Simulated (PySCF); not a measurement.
# C₇H₁₀B−: NMR shifts and electronic excitations in gas and solvents, part 2 of 2

PySCF 2.14.0. Atoms count from 0. The steps go on from the part before.

### Step 5. Ultraviolet spectrum: CAM-B3LYP/def2-SVPD

The job: settings as JSON, then the geometry in Å.

```
{"job": {"kind": "uv", "xc": "CAM-B3LYP", "basis": "def2-SVPD", "dynamic": true, "nstates": 6, "ntriplets": 0}, "charge": -1, "multiplicity": 1}
C     -1.160799    -2.063383    -0.153743
B     -0.063490    -0.885463    -0.054824
C      1.429174    -1.135257    -0.064426
C      2.324628    -0.066194     0.027071
C      1.887268     1.260082     0.129825
C      0.514330     1.555553     0.145189
C     -0.480493     0.580633     0.060451
C     -1.924456     1.013246     0.085016
H     -1.859893    -1.910138    -0.999414
H     -0.710492    -3.064544    -0.280981
H     -1.799054    -2.108140     0.751188
H      1.869517    -2.142878    -0.142382
H      3.411390    -0.248160     0.020330
H      2.617528     2.074636     0.200756
H      0.219791     2.616239     0.230034
H     -2.459275     0.744173    -0.847568
H     -2.037942     2.105901     0.219900
H     -2.494370     0.522625     0.898124
```

Method: TDDFT CAM-B3LYP/def2-SVPD, vertical, gas phase, core orbitals frozen in the response.

The log of the run:

```text
coarse grid: 14888 points
cycle   1  E = -297.0976542328  dE =  1.070e+00  |g| = 5.904e-01  |ddm| = 1.549e+01
cycle   2  E = -297.1038825529  dE = -6.228e-03  |g| = 6.175e-01  |ddm| = 4.894e+00
cycle   3  E = -297.2134012755  dE = -1.095e-01  |g| = 6.026e-02  |ddm| = 2.832e+00
cycle   4  E = -297.2138251315  dE = -4.239e-04  |g| = 4.864e-02  |ddm| = 2.967e-01
cycle   5  E = -297.2144595939  dE = -6.345e-04  |g| = 5.707e-03  |ddm| = 1.509e-01
cycle   6  E = -297.2144674379  dE = -7.844e-06  |g| = 1.857e-03  |ddm| = 2.453e-02
final grid: 143384 points
cycle   7  E = -297.2769061505  dE = -3.999e-05  |g| = 4.200e-03  |ddm| = 2.666e-01
cycle   8  E = -297.2769063871  dE = -2.366e-07  |g| = 4.224e-03  |ddm| = 4.461e-02
cycle   9  E = -297.2769112376  dE = -4.850e-06  |g| = 3.736e-04  |ddm| = 1.843e-02
cycle  10  E = -297.2769112623  dE = -2.479e-08  |g| = 2.456e-04  |ddm| = 1.936e-03
cycle  11  E = -297.2769112797  dE = -1.733e-08  |g| = 4.532e-05  |ddm| = 1.128e-03
cycle  12  E = -297.2769112803  dE = -6.448e-10  |g| = 1.203e-05  |ddm| = 2.129e-04
converged SCF energy = -297.2769112803

Static polarisability (au): isotropic 113.369, principal 75.250 126.907 137.951

Singlet excitations
state   eV       nm        f      main configurations
  1   3.7839    327.7   0.00109   H->L 0.94
  2   4.4371    279.4   0.00434   H->L+2 0.85, H->L+1 0.10
  3   4.6030    269.4   0.00944   H->L+1 0.80, H->L+2 0.09
  4   4.7014    263.7   0.14615   H->L+3 0.87, H-1->L+7 0.09
  5   5.2930    234.2   0.00030   H-1->L 0.53, H->L+4 0.27, H->L+5 0.13
  6   5.3069    233.6   0.00571   H-1->L 0.26, H->L+5 0.24, H->L+4 0.21
```

Run time: 50 s. Hardware: 1 thread, shared host.

Frontier orbitals and where they lie:

```
orbital     eV                       atoms
 HOMO−3  -4.90   C0 27 %, B1 21 %, C2 13 %
 HOMO−2  -4.44   B1 22 %, C6 21 %, C2 17 %
 HOMO−1  -3.05   C5 22 %, C3 20 %, C2 19 %
   HOMO  -1.58   C4 21 %, C6 17 %, B1 16 %
   LUMO   4.58    B1 41 %, C7 12 %, C0 7 %
 LUMO+1   5.28  C7 21 %, H16 17 %, B1 11 %
 LUMO+2   5.40  C3 18 %, C4 17 %, H13 15 %
```

With each of the 6 states as a Gaussian band of 0.4 eV half-width at 1/e, the curve within the window shown has maxima at 264 nm (ε 6,400) L/(mol cm). Beyond the last state computed it falls off for lack of states. The curve at chosen wavelengths:

| nm | ε (L/mol/cm) |
| --- | --- |
| 221 | 174 |
| 228 | 430 |
| 234 | 915 |
| 241 | 2036 |
| 248 | 3734 |
| 255 | 5441 |
| 261 | 6304 |
| 268 | 6237 |
| 275 | 5203 |
| 281 | 3967 |
| 288 | 2579 |
| 295 | 1516 |
| 302 | 826 |
| 308 | 474 |
| 315 | 248 |
| 322 | 137 |
| 329 | 85 |
| 335 | 62 |
| 342 | 46 |
| 349 | 35 |
| 355 | 27 |
| 362 | 20 |
| 369 | 14 |
| 376 | 10 |
| 382 | 7 |
| 389 | 5 |

Ground-state properties from the same run:

```
           property  computed
polarisability (Å³)     16.80
 HOMO–LUMO gap (eV)      6.16
      −ε(HOMO) (eV)      1.58
C6 with itself (au)      4309
```

### Step 6. Ultraviolet spectrum: CAM-B3LYP/def2-SVPD in acetonitrile

Settings changed since step 5:

```diff
@@ -1,2 +1,2 @@
-{"job": {"kind": "uv", "xc": "CAM-B3LYP", "basis": "def2-SVPD", "dynamic": true, "nstates": 6, "ntriplets": 0}, "charge": -1, "multiplicity": 1}
+{"job": {"kind": "uv", "xc": "CAM-B3LYP", "basis": "def2-SVPD", "solvent": "acetonitrile", "nstates": 6, "ntriplets": 0}, "charge": -1, "multiplicity": 1}
 C     -1.160799    -2.063383    -0.153743
```

Level: TDDFT CAM-B3LYP/def2-SVPD, vertical, IEF-PCM acetonitrile (non-equilibrium linear response), core orbitals frozen in the response.

The log of the run:

```text
coarse grid: 14888 points
cycle   1  E = -297.1953019628  dE =  9.730e-01  |g| = 5.413e-01  |ddm| = 1.563e+01
cycle   2  E = -297.2247317095  dE = -2.943e-02  |g| = 4.868e-01  |ddm| = 3.774e+00
cycle   3  E = -297.2922135518  dE = -6.748e-02  |g| = 4.514e-02  |ddm| = 1.944e+00
cycle   4  E = -297.2925056057  dE = -2.921e-04  |g| = 3.549e-02  |ddm| = 2.164e-01
cycle   5  E = -297.2928274748  dE = -3.219e-04  |g| = 3.679e-03  |ddm| = 1.046e-01
cycle   6  E = -297.2928312455  dE = -3.771e-06  |g| = 1.363e-03  |ddm| = 1.732e-02
final grid: 143384 points
cycle   7  E = -297.3551889532  dE = -4.131e-05  |g| = 3.893e-03  |ddm| = 2.701e-01
cycle   8  E = -297.3551901013  dE = -1.148e-06  |g| = 3.493e-03  |ddm| = 3.516e-02
cycle   9  E = -297.3551933457  dE = -3.244e-06  |g| = 2.684e-04  |ddm| = 1.293e-02
cycle  10  E = -297.3551933594  dE = -1.365e-08  |g| = 2.152e-04  |ddm| = 1.731e-03
cycle  11  E = -297.3551933726  dE = -1.322e-08  |g| = 2.623e-05  |ddm| = 7.703e-04
cycle  12  E = -297.3551933730  dE = -3.547e-10  |g| = 1.406e-05  |ddm| = 1.624e-04
converged SCF energy = -297.3551933730

Static polarisability (au): isotropic 160.705, principal 111.162 180.857 190.095

Singlet excitations
state   eV       nm        f      main configurations
  1   4.3412    285.6   0.00652   H->L 0.94
  2   4.6912    264.3   0.19093   H->L+1 0.91
  3   5.2109    237.9   0.00825   H->L+2 0.93
  4   5.3414    232.1   0.16635   H->L+4 0.88, H-1->L+1 0.09
  5   5.4433    227.8   0.01635   H->L+3 0.81, H-1->L 0.10
  6   5.8699    211.2   0.00041   H-1->L 0.76, H->L+3 0.11
```

Wall time 42 s (1 thread, shared host).

This run: HOMO -5.67 eV, LUMO 1.27 eV; lowest singlet 4.34 eV.

### Step 7. Excited states and response: CAM-B3LYP/def2-SVPD in dichloromethane

Settings changed since step 6:

```diff
@@ -1,2 +1,2 @@
-{"job": {"kind": "uv", "xc": "CAM-B3LYP", "basis": "def2-SVPD", "solvent": "acetonitrile", "nstates": 6, "ntriplets": 0}, "charge": -1, "multiplicity": 1}
+{"job": {"kind": "uv", "xc": "CAM-B3LYP", "basis": "def2-SVPD", "solvent": "dichloromethane", "nstates": 6, "ntriplets": 0}, "charge": -1, "multiplicity": 1}
 C     -1.160799    -2.063383    -0.153743
```

With the program's defaults for keys left out, this is: TDDFT CAM-B3LYP/def2-SVPD, vertical, IEF-PCM dichloromethane (non-equilibrium linear response), core orbitals frozen in the response.

The log of the run:

```text
coarse grid: 14888 points
cycle   1  E = -297.1856004012  dE =  9.826e-01  |g| = 5.471e-01  |ddm| = 1.561e+01
cycle   2  E = -297.2130986973  dE = -2.750e-02  |g| = 5.008e-01  |ddm| = 3.859e+00
cycle   3  E = -297.2846258258  dE = -7.153e-02  |g| = 4.640e-02  |ddm| = 2.019e+00
cycle   4  E = -297.2849214904  dE = -2.957e-04  |g| = 3.673e-02  |ddm| = 2.176e-01
cycle   5  E = -297.2852675453  dE = -3.461e-04  |g| = 3.832e-03  |ddm| = 1.073e-01
cycle   6  E = -297.2852714943  dE = -3.949e-06  |g| = 1.401e-03  |ddm| = 1.756e-02
final grid: 143384 points
cycle   7  E = -297.3476421015  dE = -4.115e-05  |g| = 3.917e-03  |ddm| = 2.694e-01
cycle   8  E = -297.3476431669  dE = -1.065e-06  |g| = 3.558e-03  |ddm| = 3.611e-02
cycle   9  E = -297.3476465436  dE = -3.377e-06  |g| = 2.790e-04  |ddm| = 1.351e-02
cycle  10  E = -297.3476465577  dE = -1.418e-08  |g| = 2.172e-04  |ddm| = 1.741e-03
cycle  11  E = -297.3476465712  dE = -1.344e-08  |g| = 2.811e-05  |ddm| = 7.916e-04
cycle  12  E = -297.3476465715  dE = -3.413e-10  |g| = 1.345e-05  |ddm| = 1.601e-04
converged SCF energy = -297.3476465715

Static polarisability (au): isotropic 152.485, principal 103.184 171.993 182.278

Singlet excitations
state   eV       nm        f      main configurations
  1   4.3019    288.2   0.00587   H->L 0.94
  2   4.6732    265.3   0.20171   H->L+1 0.91
  3   5.1211    242.1   0.00789   H->L+2 0.93
  4   5.3233    232.9   0.17855   H->L+4 0.89, H-1->L+1 0.09
  5   5.3555    231.5   0.01647   H->L+3 0.83, H-1->L 0.09
  6   5.8265    212.8   0.00037   H-1->L 0.76, H->L+3 0.09
```

Run time: 42 s. Hardware: 1 thread, shared host.

Key values: HOMO -5.29 eV, LUMO 1.58 eV; lowest singlet 4.30 eV.

### Step 8. Run by run: NMR shifts

Shifts (ppm) of some atoms, chosen among heavy atoms and hydrogens apart, with basis size and wall time:

```
                             run     C6     C5     C3     C2     C4   H14   H13  functions  time
   PBE0/pcSseg-1 in acetonitrile  140.1  137.1  135.9  126.4  110.9  7.01  6.02        186  26 s
PBE0/pcSseg-1 in dichloromethane  139.4  136.8  135.7  126.5  110.6  6.95  5.96        186  25 s
```

The continuum's effect on the ground state:

```
        solvent      ε  polarisation energy (Eh)
dichloromethane   8.93                   -0.0754
   acetonitrile  35.69                   -0.0840
```

### Step 9. Comparing the runs: electronic excitations

Excitations and ground-state properties, with basis size and wall time:

```
                                   run  lowest singlet (eV)  brightest (eV)      f  gap (eV)  α (Å³)  functions  time
                   CAM-B3LYP/def2-SVPD                 3.78            4.70  0.146      6.16   16.80        240  50 s
   CAM-B3LYP/def2-SVPD in acetonitrile                 4.34            4.69  0.191      6.94   23.81        240  42 s
CAM-B3LYP/def2-SVPD in dichloromethane                 4.30            4.67  0.202      6.87   22.60        240  42 s
```

The continuum's effect on the ground state:

```
        solvent      ε  polarisation energy (Eh)
dichloromethane   8.93                   -0.0728
   acetonitrile  35.69                   -0.0812
```

### Step 10. Summary of results

What follows sums up all 2 parts.

```
                                                                            quantity                                             value
                                                rotational constants (main isotopes)                              2.88, 2.03, 1.21 GHz
                                ¹³C shifts against TMS (PBE0/pcSseg-1, acetonitrile)  140.1, 137.1, 135.9, 126.4, 110.9, 27.2, 4.9 ppm
¹H shifts against TMS (PBE0/pcSseg-1, acetonitrile, means over atoms taken as alike)            7.12, 7.01, 6.27, 6.02, 2.26, 0.47 ppm
                           ¹¹B shifts against BF3·OEt2 (PBE0/pcSseg-1, acetonitrile)                                          31.0 ppm
                                                lowest singlet (CAM-B3LYP/def2-SVPD)                       3.78 eV (328 nm), f = 0.001
                                            brightest single state of those computed                       state 4, 4.70 eV, f = 0.146
                                                            range of the shift of C6                                139.4 to 140.1 ppm
                                                         range of the lowest singlet                                   3.78 to 4.34 eV
```

What this shows: The optimisation took 6 steps and gained 0.059 eV; among the close pairs (by a distance rule), B1–C6 changed most, from 1.511 to 1.529 Å. No frequency check was run at this level, so the end point may be a saddle. At PBE0/pcSseg-1: The widest tensor belongs to C6: span 269 ppm, with a paramagnetic part of -212 ppm. NICS(1)zz of -25 ppm above the planar ring from B1 marks a diatropic (aromatic) ring current. The first singlet state (HOMO→LUMO 0.94) lies at 3.78 eV and is weak; of the 6 states computed, the strongest absorption comes from state 4 at 4.70 eV. The lowest singlet lies above −ε(HOMO); no detachment energy was computed, so the anion's states may not be bound. Across the 2 runs the shift of C6 moves most, between 139.4 (PBE0/pcSseg-1 in dichloromethane) and 140.1 ppm (PBE0/pcSseg-1 in acetonitrile). The continuum holds electrostatics alone: no hydrogen bonds to the solvent, and the gas-phase geometry is kept. The lowest singlet runs from 3.78 eV (CAM-B3LYP/def2-SVPD) to 4.34 eV (CAM-B3LYP/def2-SVPD in acetonitrile), while the orbital gap spans 6.16 to 6.94 eV. The lowest state need not be the same one in every run.
